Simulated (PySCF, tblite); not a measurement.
# C₅H₁₃BGe: geometry, infrared bands and NMR shifts

What infrared bands and NMR shifts should C₅H₁₃BGe (`B[C@H](C=C)C[CH2][GeH3]`) show?

The runs use tblite 0.8.0 and PySCF 2.14.0, with density-fitted response routines of our own; the level of theory stands in each step. All values are computed, except where a source is named. Atoms are numbered from 0 throughout.

**1. The molecule as given**

20 atoms, charge 0, multiplicity 1; geometry from: force field or distance geometry start.

Bonds of the start (Å): B0–C1 1.59, C1–C2 1.52, C2–C3 1.34, C1–C4 1.55, C4–C5 1.53, C5–Ge6 1.95, B0–H7 1.19, B0–H8 1.18, C1–H9 1.10, C2–H10 1.08, C3–H11 1.08, C3–H12 1.10, C4–H13 1.12, C4–H14 1.11, C5–H15 1.10, C5–H16 1.11, Ge6–H17 1.54, Ge6–H18 1.56, Ge6–H19 1.55.

**2. Geometry optimisation with GFN2-xTB**

What the job is given:

```
{"job": {"kind": "relax", "xc": "GFN2-xTB", "basis": "xTB"}, "charge": 0, "multiplicity": 1}
B     -1.770100     1.917800     0.332400
C     -1.061900     0.590400    -0.174300
C     -1.704900    -0.599600     0.509100
C     -2.334200    -1.544300    -0.202500
C      0.446900     0.637500     0.165600
C      1.203000    -0.537800    -0.464700
Ge     3.114200    -0.384900    -0.083700
H     -1.757600     2.218900     1.482300
H     -2.325100     2.617900    -0.440800
H     -1.191100     0.536000    -1.264400
H     -1.677900    -0.682900     1.587200
H     -2.393200    -1.512500    -1.275600
H     -2.795000    -2.389300     0.331200
H      0.881700     1.581800    -0.251000
H      0.599300     0.646900     1.262800
H      1.065300    -0.544000    -1.551700
H      0.844900    -1.495600    -0.040300
H      3.653800     0.931000    -0.675500
H      3.330700    -0.390500     1.460500
H      3.866000    -1.586100    -0.709400
```

Launch:

```
$ OMP_NUM_THREADS=1 python probes_run.py task.json out
```

One launch serves the whole session: the jobs run in the order shown.

Output:

```text
step      E/eV     max force
  0    -555.73311    1.491
  1    -555.80697    0.976
  2    -555.85620    0.643
  3    -555.88434    0.290
  4    -555.89472    0.273
  5    -555.90198    0.189
  6    -555.90774    0.245
  7    -555.91239    0.183
  8    -555.91508    0.121
  9    -555.91702    0.103
 10    -555.91865    0.095
 11    -555.91997    0.100
 12    -555.92094    0.067
 13    -555.92168    0.068
 14    -555.92227    0.059
 15    -555.92269    0.040
 16    -555.92303    0.044
 17    -555.92337    0.054
 18    -555.92374    0.054
 19    -555.92413    0.043
 20    -555.92448    0.042
 21    -555.92479    0.043
 22    -555.92506    0.044
 23    -555.92533    0.050
 24    -555.92559    0.051
 25    -555.92583    0.042
 26    -555.92602    0.036
 27    -555.92619    0.028
 28    -555.92634    0.040
 29    -555.92650    0.037
 30    -555.92666    0.030
 31    -555.92683    0.028
 32    -555.92700    0.031
 33    -555.92720    0.043
 34    -555.92744    0.043
 35    -555.92767    0.035
 36    -555.92786    0.037
 37    -555.92808    0.038
 38    -555.92843    0.047
 39    -555.92900    0.061
 40    -555.92975    0.061
 41    -555.93041    0.051
 42    -555.93091    0.051
 43    -555.93148    0.057
 44    -555.93233    0.073
 45    -555.93334    0.080
 46    -555.93415    0.078
 47    -555.93462    0.069
 48    -555.93492    0.047
 49    -555.93520    0.052
 50    -555.93545    0.049
 51    -555.93566    0.033
 52    -555.93586    0.035
 53    -555.93614    0.050
 54    -555.93671    0.091
 55    -555.93768    0.123
 56    -555.93897    0.113
 57    -555.94057    0.120
 58    -555.94271    0.123
 59    -555.94526    0.163
 60    -555.94774    0.234
 61    -555.94547    0.426
 62    -555.95268    0.128
 63    -555.95454    0.078
 64    -555.95664    0.125
 65    -555.95735    0.069
 66    -555.95820    0.053
 67    -555.95914    0.052
 68    -555.95962    0.052
 69    -555.95994    0.048
 70    -555.96026    0.043
 71    -555.96050    0.039
 72    -555.96078    0.042
 73    -555.96115    0.043
 74    -555.96148    0.039
 75    -555.96169    0.033
 76    -555.96183    0.027
 77    -555.96200    0.035
 78    -555.96218    0.031
 79    -555.96234    0.025
 80    -555.96245    0.024
 81    -555.96256    0.027
 82    -555.96271    0.033
 83    -555.96289    0.030
 84    -555.96303    0.020
 85    -555.96312    0.020
 86    -555.96319    0.022
 87    -555.96327    0.026
 88    -555.96337    0.024
 89    -555.96344    0.019
 90    -555.96351    0.017
 91    -555.96357    0.017
 92    -555.96364    0.021
 93    -555.96373    0.025
 94    -555.96382    0.027
 95    -555.96394    0.032
 96    -555.96410    0.036
 97    -555.96429    0.032
 98    -555.96446    0.026
 99    -555.96461    0.027
100    -555.96477    0.035
101    -555.96501    0.047
102    -555.96528    0.043
103    -555.96552    0.037
104    -555.96574    0.037
105    -555.96600    0.044
106    -555.96635    0.052
107    -555.96679    0.093
108    -555.96716    0.115
109    -555.96776    0.069
110    -555.96837    0.067
111    -555.96879    0.068
112    -555.96914    0.032
113    -555.96930    0.032
114    -555.96945    0.034
115    -555.96964    0.034
116    -555.96991    0.034
117    -555.97014    0.025
118    -555.97026    0.030
119    -555.97036    0.027
120    -555.97045    0.025
121    -555.97054    0.017
122    -555.97060    0.020
123    -555.97065    0.015
124    -555.97069    0.013
125    -555.97071    0.012
126    -555.97073    0.014
127    -555.97075    0.021
128    -555.97079    0.023
129    -555.97084    0.018
130    -555.97087    0.012
131    -555.97090    0.011
132    -555.97093    0.014
133    -555.97098    0.017
134    -555.97103    0.017
135    -555.97108    0.018
136    -555.97111    0.018
137    -555.97114    0.017
138    -555.97118    0.016
139    -555.97120    0.012
140    -555.97122    0.008
```

Relaxation path: (not every step is listed)

| step | energy from step 0 (eV) | largest force (eV/Å) |
| --- | --- | --- |
| 0 | 0.0000 | 1.4910 |
| 1 | -0.0739 | 0.9760 |
| 2 | -0.1231 | 0.6431 |
| 3 | -0.1512 | 0.2904 |
| 4 | -0.1616 | 0.2731 |
| 5 | -0.1689 | 0.1891 |
| 6 | -0.1746 | 0.2446 |
| 7 | -0.1793 | 0.1828 |
| 8 | -0.1820 | 0.1214 |
| 20 | -0.1914 | 0.0425 |
| 32 | -0.1939 | 0.0311 |
| 44 | -0.1992 | 0.0727 |
| 56 | -0.2059 | 0.1125 |
| 68 | -0.2265 | 0.0518 |
| 80 | -0.2293 | 0.0236 |
| 92 | -0.2305 | 0.0209 |
| 104 | -0.2326 | 0.0368 |
| 116 | -0.2368 | 0.0342 |
| 128 | -0.2377 | 0.0226 |
| 135 | -0.2380 | 0.0178 |
| 136 | -0.2380 | 0.0175 |
| 137 | -0.2380 | 0.0170 |
| 138 | -0.2381 | 0.0160 |
| 139 | -0.2381 | 0.0119 |
| 140 | -0.2381 | 0.0076 |

Distances of close pairs at the start and the end, largest changes first:

| bond | before (Å) | after (Å) | change (Å) |
| --- | --- | --- | --- |
| Ge6–H18 | 1.559 | 1.496 | -0.063 |
| Ge6–H19 | 1.549 | 1.496 | -0.053 |
| Ge6–H17 | 1.540 | 1.495 | -0.045 |
| C4–H13 | 1.120 | 1.094 | -0.026 |
| C1–C4 | 1.547 | 1.524 | -0.024 |
| C3–H12 | 1.101 | 1.078 | -0.023 |
| B0–H7 | 1.189 | 1.170 | -0.019 |
| C5–Ge6 | 1.955 | 1.971 | +0.016 |

The final coordinates are the input of the step that follows.

**3. Infrared spectrum with GFN2-xTB**

What the job is given:

```
{"job": {"kind": "ir", "xc": "GFN2-xTB", "basis": "xTB"}, "charge": 0, "multiplicity": 1}
B     -1.974450     1.508723     0.331498
C     -0.911178     0.568859    -0.345145
C     -1.607219    -0.552203     0.374694
C     -2.716388    -1.149734    -0.052177
C      0.562789     0.682832     0.024056
C      1.382630    -0.483104    -0.521888
Ge     3.269693    -0.391409     0.040090
H     -1.809522     1.890337     1.424799
H     -2.941565     1.806811    -0.252525
H     -1.014547     0.450705    -1.424486
H     -1.178000    -0.837361     1.326749
H     -3.170530    -0.892139    -0.994324
H     -3.196943    -1.933688     0.509677
H      0.958240     1.620681    -0.375818
H      0.664830     0.726126     1.111871
H      1.329238    -0.492378    -1.612980
H      0.952841    -1.427751    -0.180235
H      3.929412     0.863238    -0.436407
H      3.393575    -0.405853     1.530725
H      4.071945    -1.542013    -0.481210
```

Output:

```text
mode    cm-1     km/mol
  1      50.0      1.82
  2      56.9      1.90
  3      87.5      0.99
  4     114.2      1.44
  5     132.6      1.58
  6     205.3      5.94
  7     231.3      6.69
  8     313.7      5.17
  9     357.1      5.74
 10     420.5      4.17
 11     454.8     35.35
 12     475.2     29.87
 13     504.1     36.04
 14     593.4     29.84
 15     662.5     29.19
 16     730.9     80.03
 17     782.6     53.51
 18     783.5    434.60
 19     820.2    110.84
 20     855.7     88.84
 21     868.7    128.92
 22     879.7     21.28
 23     881.9     25.86
 24     933.3     13.25
 25     976.4     14.11
 26    1021.9     12.19
 27    1043.8     31.75
 28    1060.3      7.32
 29    1119.5     20.94
 30    1149.8      1.91
 31    1168.0     10.49
 32    1203.5     68.04
 33    1205.5      7.43
 34    1258.8      5.05
 35    1283.3      1.86
 36    1311.7      0.62
 37    1347.9      2.61
 38    1410.3      1.24
 39    1465.8      0.22
 40    1487.6      0.25
 41    1651.1      7.99
 42    1980.1    174.35
 43    2067.7    496.48
 44    2071.2    465.74
 45    2639.6    111.51
 46    2674.3    130.82
 47    2938.0      5.26
 48    2947.5     76.11
 49    2957.6     30.44
 50    2961.5     32.87
 51    2976.2     66.53
 52    3048.5     36.96
 53    3099.0     14.41
 54    3125.6     42.84
```

Which atoms move in the most intense modes:

| cm⁻¹ | km/mol | atoms |
| --- | --- | --- |
| 784 | 434.6 | H19 32 %, H18 30 %, H17 30 % |
| 820 | 110.8 | H8 37 %, H7 36 %, B0 22 % |
| 869 | 128.9 | H17 45 %, H18 40 %, H19 12 % |
| 1980 | 174.3 | H19 38 %, H18 31 %, H17 30 % |
| 2068 | 496.5 | H19 57 %, H18 34 % |
| 2071 | 465.7 | H17 62 %, H18 33 % |
| 2640 | 111.5 | H7 60 %, H8 36 % |
| 2674 | 130.8 | H8 56 %, H7 32 %, B0 11 % |

**4. Shielding tensors: PBE0/pcSseg-1**

Settings changed since step 3:

```diff
@@ -1,2 +1,2 @@
-{"job": {"kind": "ir", "xc": "GFN2-xTB", "basis": "xTB"}, "charge": 0, "multiplicity": 1}
+{"job": {"kind": "nmr", "xc": "PBE0", "basis": "pcSseg-1"}, "charge": 0, "multiplicity": 1}
 B     -1.974450     1.508723     0.331498
```

With the program's defaults for keys left out, this is: GIAO PBE0/pcSseg-1 NMR shielding, non-relativistic, gas phase.

Output:

```text
coarse grid: 70632 points
cycle   1  E = -2299.2788534030  dE = -1.362e-01  |g| = 8.955e-01  |ddm| = 3.919e+00
cycle   2  E = -2299.2568837924  dE =  2.197e-02  |g| = 9.018e-01  |ddm| = 9.921e-01
cycle   3  E = -2299.3492908414  dE = -9.241e-02  |g| = 1.130e-01  |ddm| = 6.452e-01
cycle   4  E = -2299.3513574410  dE = -2.067e-03  |g| = 5.582e-02  |ddm| = 1.421e-01
cycle   5  E = -2299.3521040580  dE = -7.466e-04  |g| = 1.096e-02  |ddm| = 5.187e-02
cycle   6  E = -2299.3521349602  dE = -3.090e-05  |g| = 3.092e-03  |ddm| = 1.238e-02
cycle   7  E = -2299.3521372694  dE = -2.309e-06  |g| = 7.301e-04  |ddm| = 3.491e-03
final grid: 150128 points
cycle   8  E = -2299.3520571204  dE = -4.962e-08  |g| = 8.926e-04  |ddm| = 2.787e-03
cycle   9  E = -2299.3520570139  dE =  1.065e-07  |g| = 1.148e-03  |ddm| = 1.699e-03
cycle  10  E = -2299.3520572929  dE = -2.790e-07  |g| = 9.512e-05  |ddm| = 9.267e-04
cycle  11  E = -2299.3520572952  dE = -2.358e-09  |g| = 2.639e-05  |ddm| = 1.081e-04
cycle  12  E = -2299.3520572954  dE = -1.546e-10  |g| = 6.063e-06  |ddm| = 2.539e-05
converged SCF energy = -2299.3520572954

GIAO shielding tensors (ppm)
atom      isotropic    diamagn.    paramagn.     s11        s22        s33       span
  0 B       58.783     194.600    -135.816     16.623     28.779    130.948    114.325
  1 C      131.753     248.934    -117.181    103.095    135.427    156.737     53.642
  2 C       59.322     258.321    -198.999    -45.751     74.615    149.102    194.853
  3 C       43.039     253.474    -210.435    -82.146     51.030    160.232    242.378
  4 C      152.163     248.500     -96.337    136.510    149.168    170.811     34.302
  5 C      173.556     250.038     -76.483    160.688    169.904    190.074     29.386
  6 Ge    1566.424    2753.560   -1187.137   1491.084   1509.542   1698.645    207.562
  7 H       26.956      30.651      -3.695     23.090     27.838     29.939      6.849
  8 H       26.473      30.796      -4.323     23.191     26.668     29.560      6.368
  9 H       29.050      33.856      -4.805     24.468     30.310     32.373      7.905
 10 H       26.766      33.934      -7.168     24.752     26.321     29.225      4.474
 11 H       25.982      31.193      -5.211     21.295     25.519     31.130      9.836
 12 H       25.487      29.137      -3.650     21.483     24.787     30.191      8.708
 13 H       29.686      32.687      -3.001     23.679     30.779     34.600     10.921
 14 H       30.055      33.823      -3.768     24.592     31.169     34.403      9.811
 15 H       30.776      31.671      -0.895     25.025     30.499     36.805     11.780
 16 H       30.560      32.495      -1.935     24.480     31.200     36.000     11.519
 17 H       28.302      28.461      -0.159     21.715     23.357     39.835     18.120
 18 H       28.329      28.637      -0.308     21.674     23.629     39.685     18.011
 19 H       28.139      27.989       0.150     21.361     22.587     40.469     19.108
```

Wall time 74 s (1 thread of Arm Neoverse N1, shared host); peak memory 0.95 GiB.

Shifts follow as δ = σ(reference) − σ, with reference shieldings (ppm) from runs at the same level and on the same kind of geometry: 1H TMS 31.72, 13C TMS 186.9, 11B BF3·OEt2 100.1, 73Ge GeMe4 1331. The references are single molecules in the gas phase. Atoms listed in one row are averaged.

| atoms | environment | σ (ppm) | δ (ppm) |
| --- | --- | --- | --- |
| C3 | terminal =CH2 carbon | 43.0 | 143.9 |
| C2 | alkene CH | 59.3 | 127.6 |
| C1 | allylic sp3 CH bonded to B | 131.8 | 55.2 |
| C4 | sp3 CH2 | 152.2 | 34.8 |
| C5 | sp3 CH2 bonded to Ge | 173.6 | 13.4 |
| H12 | hydrogen on a terminal =CH2 carbon | 25.49 | 6.23 |
| H11 | hydrogen on a terminal =CH2 carbon | 25.98 | 5.74 |
| H7, H8 | hydrogen on a boron bonded to C | 26.71 | 5.00 |
| H10 | hydrogen on an alkene CH | 26.77 | 4.95 |
| H17, H18, H19 | hydrogen on a germanium bonded to C | 28.26 | 3.46 |
| H9 | hydrogen on an allylic sp3 CH bonded to B | 29.05 | 2.67 |
| H13 | hydrogen on an sp3 CH2 | 29.69 | 2.03 |
| H14 | hydrogen on an sp3 CH2 | 30.05 | 1.66 |
| H16 | hydrogen on an sp3 CH2 bonded to Ge | 30.56 | 1.16 |
| H15 | hydrogen on an sp3 CH2 bonded to Ge | 30.78 | 0.94 |
| B0 | boron bonded to C, 2 H | 58.8 | 41.3 |
| Ge6 | germanium bonded to C, 3 H | 1566 | -235 |

The run also stored atomic charges by several schemes (e):

| atoms | Mulliken | IAO | Hirshfeld | ESP fit |
| --- | --- | --- | --- | --- |
| B0 | 0.15 | -0.02 | 0.10 | 0.13 |
| C1 | -0.34 | -0.24 | -0.09 | -0.09 |
| C2 | -0.31 | -0.11 | -0.01 | -0.15 |
| C3 | -0.07 | -0.28 | -0.06 | -0.39 |
| C4 | -0.18 | -0.24 | -0.07 | 0.04 |
| C5 | -0.49 | -0.49 | -0.15 | -0.22 |
| Ge6 | 0.25 | 0.47 | 0.30 | 0.22 |

Mayer bond orders: B0–C1 0.92, C1–C2 0.94, C2–C3 1.86, C1–C4 1.03, C4–C5 1.01, C5–Ge6 0.94.

**5. Outcome**

| quantity | value |
| --- | --- |
| strongest single infrared mode (GFN2-xTB) | 2068 cm⁻¹, 496 km/mol |
| zero-point energy (GFN2-xTB) | 98.4 kcal/mol |
| 13C shifts against TMS (PBE0/pcSseg-1) | 143.9, 127.6, 55.2, 34.8, 13.4 ppm |
| 1H shifts against TMS (PBE0/pcSseg-1, means over atoms taken as alike) | 6.23, 5.74, 5.00, 4.95, 3.46, 2.67, 2.03, 1.66, 1.16, 0.94 ppm |
| 11B shifts against BF3·OEt2 (PBE0/pcSseg-1) | 41.3 ppm |
| 73Ge shifts against GeMe4 (PBE0/pcSseg-1) | -235 ppm |

The optimisation took 140 steps and gained 0.238 eV; among the close pairs (by a distance rule), Ge6–H18 changed most, from 1.559 to 1.496 Å. No mode is imaginary among the 54: a minimum at this level. GFN2-xTB is a fitted tight-binding method: band positions and strengths are rough. Its intensities can rank the bands wrongly. The most deshielded carbon is C3 (terminal =CH2 carbon), at 143.9 ppm: the olefinic region. At PBE0/pcSseg-1: Shielding is most anisotropic at C3 (span 242 ppm, paramagnetic term -210 ppm). Spin-orbit coupling is left out, which matters for shieldings and couplings at and beside the heavy atoms.
